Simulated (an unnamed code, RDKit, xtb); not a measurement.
# C2H5ClFSi: from the formula to a structure, part 2 of 2

Only the formula C2H5ClFSi is given (odd number of electrons). Aim: find the structure of lowest free energy at 298.15 K, then its properties.

xtb, the unnamed code and PySCF; isolated molecules. The steps go on from the part before.

## (10) c265a at MP2/def2-TZVPP

input.yaml

```yaml
crystal:
  periodic: [false, false, false]
  atoms:
    - {symbol: C, position_ang: [-3.526204, -1.354100, -1.004607]}
    - {symbol: C, position_ang: [-0.600122, -0.339264, -1.151903]}
    - {symbol: Cl, position_ang: [-2.234265, 0.004086, 1.573189]}
    - {symbol: F, position_ang: [-1.423197, -2.580356, 0.386265]}
    - {symbol: Si, position_ang: [-1.929598, -1.127218, -0.134009]}
    - {symbol: H, position_ang: [-3.868075, -0.678477, -1.795818]}
    - {symbol: H, position_ang: [-4.238386, -2.134476, -0.715838]}
    - {symbol: H, position_ang: [-0.915523, 0.658679, -1.492677]}
    - {symbol: H, position_ang: [0.320294, -0.224671, -0.560250]}
    - {symbol: H, position_ang: [-0.374339, -0.954911, -2.036240]}
basis:
  gaussian:
    orbitals: def2-TZVPP
magnetization:
  spin_polarized: true
  initial_magnetization: 1
correlation:
  method: mp2
  frozen_orbitals: {F: 1, Si: 5, C: 1, H: 0, Cl: 5}
```

Run with:

```sh
$ dft run input.yaml --threads 2 --pin off --max-ram 4350MiB --events-out events.jsonl --progress --plain --runs-dir runs
```

Standard output:

```text
Warning: RAYON_NUM_THREADS=2 ignored (pool sized by the plan → 2); use --threads N
Functional definition: HF
  name "HF"
  exchange = exact_x
  correlation = 0
1457 factors; integrals over basis functions are off by at most 1.0e-3 eV
mean field evaluation 1: about -25214.3837 eV, gradient 2.6e1 eV
mean field evaluation 2: about -25214.3889 eV, gradient 2.6e1 eV
mean field evaluation 4: about -25217.5328 eV, gradient 3.0e0 eV
mean field evaluation 8: about -25217.6003 eV, gradient 1.7e-1 eV
mean field -25217.60086180 eV, -926.7297385672 hartree, gradient 2.4e-6 eV, S^2 0.760734; 0 other end points of the search recorded, 0 dependent functions left out
13 core orbitals not correlated: weight in the atoms' cores, before any rotation towards them, 1.000 or more for the frozen orbitals, at most 0.000 for the correlated occupied ones
reference -25217.60086180 eV, -926.7297385672 hartree; 16, 15 occupied and 218, 219 virtual orbitals, 1457 factors
second order -23.72414451 eV of doubles, -0.00000000 eV of singles
Total energy: -25241.32500631 eV, -927.6015847972 hartree
```

Wall time 32 s (2 threads of AMD EPYC (Zen 3), shared host); peak memory 0.74 GiB.

## (11) c470a at CCSD(T)/def2-SVP

input.yaml

```yaml
basis:
  gaussian:
    orbitals: def2-SVP
crystal:
  periodic: [false, false, false]
  atoms:
    - symbol: C
      position_ang: [-0.788714, -1.469526, -0.745808]
    - symbol: C
      position_ang: [0.705047, -1.663614, -0.514121]
    - symbol: Cl
      position_ang: [3.286282, -1.688834, 1.408372]
    - symbol: F
      position_ang: [0.449022, -2.069980, 2.278539]
    - symbol: Si
      position_ang: [1.288695, -1.174437, 1.206081]
    - symbol: H
      position_ang: [-1.383493, -2.023577, -0.003967]
    - symbol: H
      position_ang: [-1.084320, -1.826959, -1.743861]
    - symbol: H
      position_ang: [-1.076946, -0.409121, -0.676649]
    - symbol: H
      position_ang: [0.995738, -2.725171, -0.618202]
    - symbol: H
      position_ang: [1.311933, -1.102254, -1.243765]
magnetization:
  spin_polarized: true
  initial_magnetization: 1
correlation:
  method: ccsd_t
  frozen_orbitals: {F: 1, Si: 5, C: 1, H: 0, Cl: 5}
scf:
  omitted_lower_state_checks: [cluster_reference]
```

Run with:

```sh
$ dft run input.yaml --threads 2 --pin off --max-ram 4350MiB --events-out events.jsonl --progress --plain --runs-dir runs
```

Standard output (excerpt; [...] marks lines left out):

```text
Warning: RAYON_NUM_THREADS=2 ignored (pool sized by the plan → 2); use --threads N
[... 2 set-up lines as earlier in the session ...]
[...]
1006 factors; integrals over basis functions are off by at most 1.1e-3 eV
[...]
mean field -25203.89547303 eV, -926.2260748200 hartree, gradient 2.5e-6 eV, S^2 0.753733; 0 other end points of the search recorded, 0 dependent functions left out
13 core orbitals not correlated: weight in the atoms' cores, before any rotation towards them, 1.000 or more for the frozen orbitals, at most 0.000 for the correlated occupied ones
reference -25203.89547303 eV, -926.2260748200 hartree; 16, 15 occupied and 74, 75 virtual orbitals, 1006 factors
second order -18.51091020 eV of doubles, -0.00000000 eV of singles
cycle   1  -19.31206807 eV  change   -8.0e-1 eV  update   9.3e-2
[...]
cycle  10  -19.84560336 eV  change    1.9e-5 eV  update   2.3e-5
perturbative correction -0.47730932 eV, -0.0175407940 hartree
Total energy: -25224.21838571 eV, -926.9729280856 hartree
Checks for a lower state left out: cluster_reference
```

Wall time 90 s (2 threads of AMD EPYC (Zen 3), shared host); peak memory 0.91 GiB.

## (12) The ranking

Energies in kcal/mol from c265a; G adds the thermal terms to the CCSD(T)/def2-SVP + MP2/def2-TZVPP - MP2/def2-SVP energy. The columns left of the relaxed level are at the tight-binding geometries.

```csv
label,SMILES,spin,GFN2-xTB,HF/STO-3G,r2SCAN-D4/def2-SVP,PBE0-D3(BJ)/def2-SVP,HF/def2-SVP,MP2/def2-SVP,CCSD(T)/def2-SVP + MP2/def2-TZVPP - MP2/def2-SVP,G,share at equilibrium,T1
c265a,[CH2][Si](C)(F)Cl,doublet,0.0,0.0,0.0,0.0,0.0,0.0,0.0,0.0,100.0 %,0.010
c470a,CC[Si](F)Cl,doublet,-17.7,4.6,4.6,2.4,11.6,2.1,5.6,8.9,< 0.1 %,0.012
c852a,C[CH][Si@H](F)Cl,doublet,-14.8,11.6,9.4,8.2,9.3,8.6,10.4,10.8,< 0.1 %,0.011
```

Lowest found: c265a, `[CH2][Si](C)(F)Cl`, a doublet of point group C1. Bond lengths: C1–Si5 1.833 Å, C2–Si5 1.851 Å, Cl3–Si5 2.071 Å, F4–Si5 1.624 Å, C1–H6 1.095 Å, C1–H7 1.095 Å, C2–H8 1.101 Å, C2–H9 1.100 Å, C2–H10 1.101 Å. Some angles: C1–Si5–C2 114.7°, C1–Si5–Cl3 109.3°, C1–Si5–F4 108.2°, C2–Si5–Cl3 109.1°, C2–Si5–F4 109.5°, Cl3–Si5–F4 105.7°, Si5–C1–H6 122.6°, Si5–C1–H7 122.0°, Si5–C2–H8 110.5°, Si5–C2–H9 110.5°.

```xyz
10

C    -3.5262   -1.3541   -1.0046
C    -0.6001   -0.3393   -1.1519
Cl   -2.2343    0.0041    1.5732
F    -1.4232   -2.5804    0.3863
Si   -1.9296   -1.1272   -0.1340
H    -3.8681   -0.6785   -1.7958
H    -4.2384   -2.1345   -0.7158
H    -0.9155    0.6587   -1.4927
H     0.3203   -0.2247   -0.5603
H    -0.3743   -0.9549   -2.0362
```

## (13) Density, orbitals and dipole (PBE0/def2-TZVPD)

input.yaml

```yaml
crystal:
  periodic: [false, false, false]
  atoms:
    - symbol: C
      position_ang: [-3.526204, -1.354100, -1.004607]
    - symbol: C
      position_ang: [-0.600122, -0.339264, -1.151903]
    - symbol: Cl
      position_ang: [-2.234265, 0.004086, 1.573189]
    - symbol: F
      position_ang: [-1.423197, -2.580356, 0.386265]
    - symbol: Si
      position_ang: [-1.929598, -1.127218, -0.134009]
    - symbol: H
      position_ang: [-3.868075, -0.678477, -1.795818]
    - symbol: H
      position_ang: [-4.238386, -2.134476, -0.715838]
    - symbol: H
      position_ang: [-0.915523, 0.658679, -1.492677]
    - symbol: H
      position_ang: [0.320294, -0.224671, -0.560250]
    - symbol: H
      position_ang: [-0.374339, -0.954911, -2.036240]
basis:
  gaussian:
    orbitals: def2-TZVPD
magnetization:
  spin_polarized: true
  initial_magnetization: 1
hamiltonian:
  xc: {name: PBE0}
output: {forces: true, orbitals: {seedname: orbitals}}
```

Run with:

```sh
$ dft run input.yaml --threads 2 --pin off --max-ram 4350MiB --events-out events.jsonl --progress --plain --runs-dir runs
```

Standard output (excerpt; [...] marks lines left out):

```text
Warning: RAYON_NUM_THREADS=2 ignored (pool sized by the plan → 2); use --threads N
[... 2 set-up lines as earlier in the session ...]
[...]
1404 factors; their error is unknown
[...]
mean field -25265.17024292 eV, -928.4778810800 hartree, gradient 1.9e-5 eV, S^2 0.754414; 0 other end points of the search recorded, 0 dependent functions left out
[...]
reference -25265.17029203 eV, -928.4778828845 hartree; 29, 28 occupied and 219, 220 virtual orbitals, 1404 factors
Total energy: -25265.17029203 eV, -928.4778828845 hartree
Atom 0 at    -3.526204    -1.354100    -1.004607 Å, force    -0.178043    -0.031471    -0.035429 eV/Å
Atom 1 at    -0.600122    -0.339264    -1.151903 Å, force     0.136426     0.062041    -0.081908 eV/Å
Atom 2 at    -2.234265     0.004086     1.573189 Å, force     0.033612    -0.135343    -0.180241 eV/Å
Atom 3 at    -1.423197    -2.580356     0.386265 Å, force    -0.273208     0.769406    -0.274225 eV/Å
Atom 4 at    -1.929598    -1.127218    -0.134009 Å, force     0.168185    -0.566953     0.275466 eV/Å
Atom 5 at    -3.868075    -0.678477    -1.795818 Å, force     0.110499    -0.210475     0.241376 eV/Å
Atom 6 at    -4.238386    -2.134476    -0.715838 Å, force     0.214733     0.240719    -0.102358 eV/Å
Atom 7 at    -0.915523     0.658679    -1.492677 Å, force     0.071505    -0.245846     0.085438 eV/Å
Atom 8 at     0.320294    -0.224671    -0.560250 Å, force    -0.227554    -0.030307    -0.145546 eV/Å
Atom 9 at    -0.374339    -0.954911    -2.036240 Å, force    -0.056156     0.148230     0.217426 eV/Å
Dipole moment:    -0.068162     0.160030    -0.493199 e Å
```

Run time: 49 s. Hardware: 2 threads of AMD EPYC (Zen 3), shared host; peak memory 0.91 GiB.

## (14) Frequencies after a tight-binding relaxation (GFN2-xTB)

start.xyz

```xyz
10
c265a
C     -3.526204    -1.354100    -1.004607
C     -0.600122    -0.339264    -1.151903
Cl    -2.234265     0.004086     1.573189
F     -1.423197    -2.580356     0.386265
Si    -1.929598    -1.127218    -0.134009
H     -3.868075    -0.678477    -1.795818
H     -4.238386    -2.134476    -0.715838
H     -0.915523     0.658679    -1.492677
H      0.320294    -0.224671    -0.560250
H     -0.374339    -0.954911    -2.036240
```

Run with:

```sh
$ xtb start.xyz --gfn 2 --ohess tight --uhf 1
```

Standard output (excerpt; [...] marks lines left out):

```text
* xtb version 6.7.1
[...]
          :  # basis functions                  37          :
[...]
          :  # electrons                        31          :
[...]
          :  Hamiltonian                  GFN2-xTB          :
[...]
          :  net charge                          0          :
          :  unpaired electrons                  1          :
[...]
   *** convergence criteria satisfied after 14 iterations ***
[...]
   *** GEOMETRY OPTIMIZATION CONVERGED AFTER 21 ITERATIONS ***
[...]
   *** convergence criteria satisfied after 3 iterations ***
[...]
         ::                     SUMMARY                     ::
         :::::::::::::::::::::::::::::::::::::::::::::::::::::
         :: total energy             -17.851504957525 Eh    ::
         :: gradient norm              0.000623108502 Eh/a0 ::
         :: HOMO-LUMO gap              5.448879433099 eV    ::
         ::.................................................::
         :: SCC energy               -17.988583628980 Eh    ::
         :: -> isotropic ES            0.035150396940 Eh    ::
         :: -> anisotropic ES          0.000064725590 Eh    ::
         :: -> anisotropic XC          0.005514506956 Eh    ::
         :: -> dispersion             -0.006262973385 Eh    ::
         :: repulsion energy           0.137078671454 Eh    ::
         :: add. restraining           0.000000000000 Eh    ::
         :: total charge               0.000000000000 e     ::
         :::::::::::::::::::::::::::::::::::::::::::::::::::::
[...]
        16        1.0000           -0.3669816              -9.9861 (HOMO)
        17                         -0.1667385              -4.5372 (LUMO)
[...]
molecular dipole:
                 x           y           z       tot (Debye)
 q only:       -0.223       0.162      -0.980
   full:       -0.157       0.266      -0.998       2.655
molecular quadrupole (traceless):
[...]
          | TOTAL ENERGY              -17.851504957536 Eh   |
          | TOTAL ENTHALPY            -17.778636870026 Eh   |
          | TOTAL FREE ENERGY         -17.820643041102 Eh   |
          | GRADIENT NORM               0.000623092221 Eh/α |
[...]
```

## (15) The cation at the same geometry (PBE0/def2-TZVPD)

input.yaml

```yaml
crystal:
  periodic: [false, false, false]
  atoms:
    - {symbol: C, position_ang: [-3.526204, -1.354100, -1.004607]}
    - {symbol: C, position_ang: [-0.600122, -0.339264, -1.151903]}
    - {symbol: Cl, position_ang: [-2.234265, 0.004086, 1.573189]}
    - {symbol: F, position_ang: [-1.423197, -2.580356, 0.386265]}
    - {symbol: Si, position_ang: [-1.929598, -1.127218, -0.134009]}
    - {symbol: H, position_ang: [-3.868075, -0.678477, -1.795818]}
    - {symbol: H, position_ang: [-4.238386, -2.134476, -0.715838]}
    - {symbol: H, position_ang: [-0.915523, 0.658679, -1.492677]}
    - {symbol: H, position_ang: [0.320294, -0.224671, -0.560250]}
    - {symbol: H, position_ang: [-0.374339, -0.954911, -2.036240]}
basis:
  gaussian: {orbitals: def2-TZVPD}
total_charge: 1
hamiltonian: {xc: {name: PBE0}}
```

Run with:

```sh
$ dft run input.yaml --threads 2 --pin off --max-ram 4350MiB --events-out events.jsonl --progress --plain --runs-dir runs
```

Standard output:

```text
Warning: RAYON_NUM_THREADS=2 ignored (pool sized by the plan → 2); use --threads N
[... 2 set-up lines as earlier in the session ...]
  parameter a = 0.25
  parameter kappa = 0.804
  parameter beta = 0.06672455060314922
  exchange = (1 - a)*pbe_x(kappa = kappa, mu = beta*pi^2/3) + a*exact_x
  correlation = pbe_c(beta = beta)
1404 factors; their error is unknown
mean field evaluation 1: about -25243.8525 eV, gradient 7.9e1 eV
mean field evaluation 2: about -25195.8156 eV, gradient 1.5e2 eV
mean field evaluation 4: about -25254.9332 eV, gradient 1.1e1 eV
mean field evaluation 8: about -25255.3074 eV, gradient 1.7e-1 eV
mean field evaluation 16: about -25255.3289 eV, gradient 1.6e-3 eV
mean field -25255.32888154 eV, -928.1162177198 hartree, gradient 8.3e-5 eV, S^2 0.000000; 0 other end points of the search recorded, 0 dependent functions left out
reference -25255.32892623 eV, -928.1162193623 hartree; 28, 28 occupied and 220, 220 virtual orbitals, 1404 factors
Total energy: -25255.32892623 eV, -928.1162193623 hartree
```

Run time: 19 s. Hardware: 2 threads of AMD EPYC (Zen 3), shared host; peak memory 0.53 GiB.

Difference from the parent: 9.84 eV. Only this spin of the product was run; a higher spin can lie lower.

## (16) The anion at the same geometry (PBE0/def2-TZVPD)

input.yaml: that of step 15 with these lines changed.

```diff
@@ -14,4 +14,8 @@
 basis:
-  gaussian: {orbitals: def2-TZVPD}
-total_charge: 1
-hamiltonian: {xc: {name: PBE0}}
+  gaussian:
+    orbitals: def2-TZVPD
+total_charge: -1
+hamiltonian:
+  xc: pbe0
+scf:
+  lower_state_search: "off"
```

Run with:

```sh
$ dft run input.yaml --threads 2 --pin off --max-ram 4350MiB --events-out events.jsonl --progress --plain --runs-dir runs
```

Standard output (excerpt; [...] marks lines left out):

```text
Warning: RAYON_NUM_THREADS=2 ignored (pool sized by the plan → 2); use --threads N
[... 2 set-up lines as earlier in the session ...]
[...]
1404 factors; their error is unknown
[...]
mean field -25266.25661363 eV, -928.5178044670 hartree, gradient 2.1e-6 eV, S^2 0.000000; 0 other end points of the search recorded, 0 dependent functions left out
reference -25266.25666082 eV, -928.5178062012 hartree; 29, 29 occupied and 219, 219 virtual orbitals, 1404 factors
Total energy: -25266.25666082 eV, -928.5178062012 hartree
Checks for a lower state left out: stability, starts, cluster_reference, orbital_swaps, neighbouring_geometries, increment
```

Wall time 15 s (2 threads of AMD EPYC (Zen 3), shared host); peak memory 0.53 GiB.

Parent less the species with the added electron: 1.09 eV.

## (17) The quartet at the same geometry (PBE0/def2-TZVPD)

input.yaml: that of step 16 with these lines changed.

```diff
@@ -16,6 +16,6 @@
     orbitals: def2-TZVPD
-total_charge: -1
+magnetization:
+  spin_polarized: true
+  initial_magnetization: 3
 hamiltonian:
   xc: pbe0
-scf:
-  lower_state_search: "off"
```

Run with:

```sh
$ dft run input.yaml --threads 2 --pin off --max-ram 4350MiB --events-out events.jsonl --progress --plain --runs-dir runs
```

Standard output (excerpt; [...] marks lines left out):

```text
Warning: RAYON_NUM_THREADS=2 ignored (pool sized by the plan → 2); use --threads N
[... 7 set-up lines as earlier in the session ...]
1404 factors; their error is unknown
mean field evaluation 1: about -25241.9412 eV, gradient 5.4e1 eV
mean field evaluation 2: about -25212.1290 eV, gradient 8.9e1 eV
mean field evaluation 4: about -25255.5310 eV, gradient 1.6e1 eV
mean field evaluation 8: about -25257.2649 eV, gradient 6.8e-1 eV
mean field evaluation 16: about -25257.3446 eV, gradient 6.0e-2 eV
mean field evaluation 32: about -25257.3448 eV, gradient 9.6e-4 eV
mean field evaluation 64: about -25257.2678 eV, gradient 1.0e0 eV
mean field -25257.34483614 eV, -928.1903026848 hartree, gradient 1.1e-5 eV, S^2 3.760539; 9 other end points of the search recorded, 0 dependent functions left out
reference -25257.34487796 eV, -928.1903042219 hartree; 30, 27 occupied and 218, 221 virtual orbitals, 1404 factors
Total energy: -25257.34487796 eV, -928.1903042219 hartree
```

Wall time 3.4 min (2 threads of AMD EPYC (Zen 3), shared host); peak memory 1.3 GiB.

It lies 7.83 eV above the doublet.

## (18) Outcome

This closing draws on all 2 parts.

| quantity | value |
| --- | --- |
| lowest structure found | [CH2][Si](C)(F)Cl, doublet, C1 |
| next finalist | CC[Si](F)Cl, doublet, 8.9 kcal/mol higher in G |
| share at equilibrium, among the finalists | 100.0 % |
| funnel | 88 starts, 87 minima at GFN2-xTB, 8 screening runs, 6 relaxed, 3 ranked |
| harmonic wavenumbers, lowest and highest (PBE0-D3(BJ)/def2-SVP) | 70 and 3270 cm⁻¹ |
| rotational constants, same geometry | 0.1152, 0.07759, 0.07414 cm⁻¹ |
| dipole moment (PBE0/def2-TZVPD) | 2.51 D |
| HOMO energy (highest over α and β) (PBE0/def2-TZVPD) | -7.56 eV |
| LUMO energy (lowest over α and β) (PBE0/def2-TZVPD) | -2.84 eV |
| vertical ionisation energy (to the singlet cation) | 9.84 eV |
| vertical electron affinity | 1.09 eV |
| vertical quartet less doublet | +7.83 eV |

In words: The search ends on `[CH2][Si](C)(F)Cl`. Among the finalists first place is clear (8.9 kcal/mol); structures outside the list aren't covered. HF/STO-3G, r2SCAN-D4/def2-SVP, PBE0-D3(BJ)/def2-SVP, HF/def2-SVP and MP2/def2-SVP already put its bonding pattern lowest among the structures in one piece; GFN2-xTB favours the doublet CC[Si](F)Cl. One minimum inside the window was never screened. Lowest found is not proven lowest: the search is finite, and each finalist counts with one conformer. Patterns outside the rules of the enumeration were met only by chance.
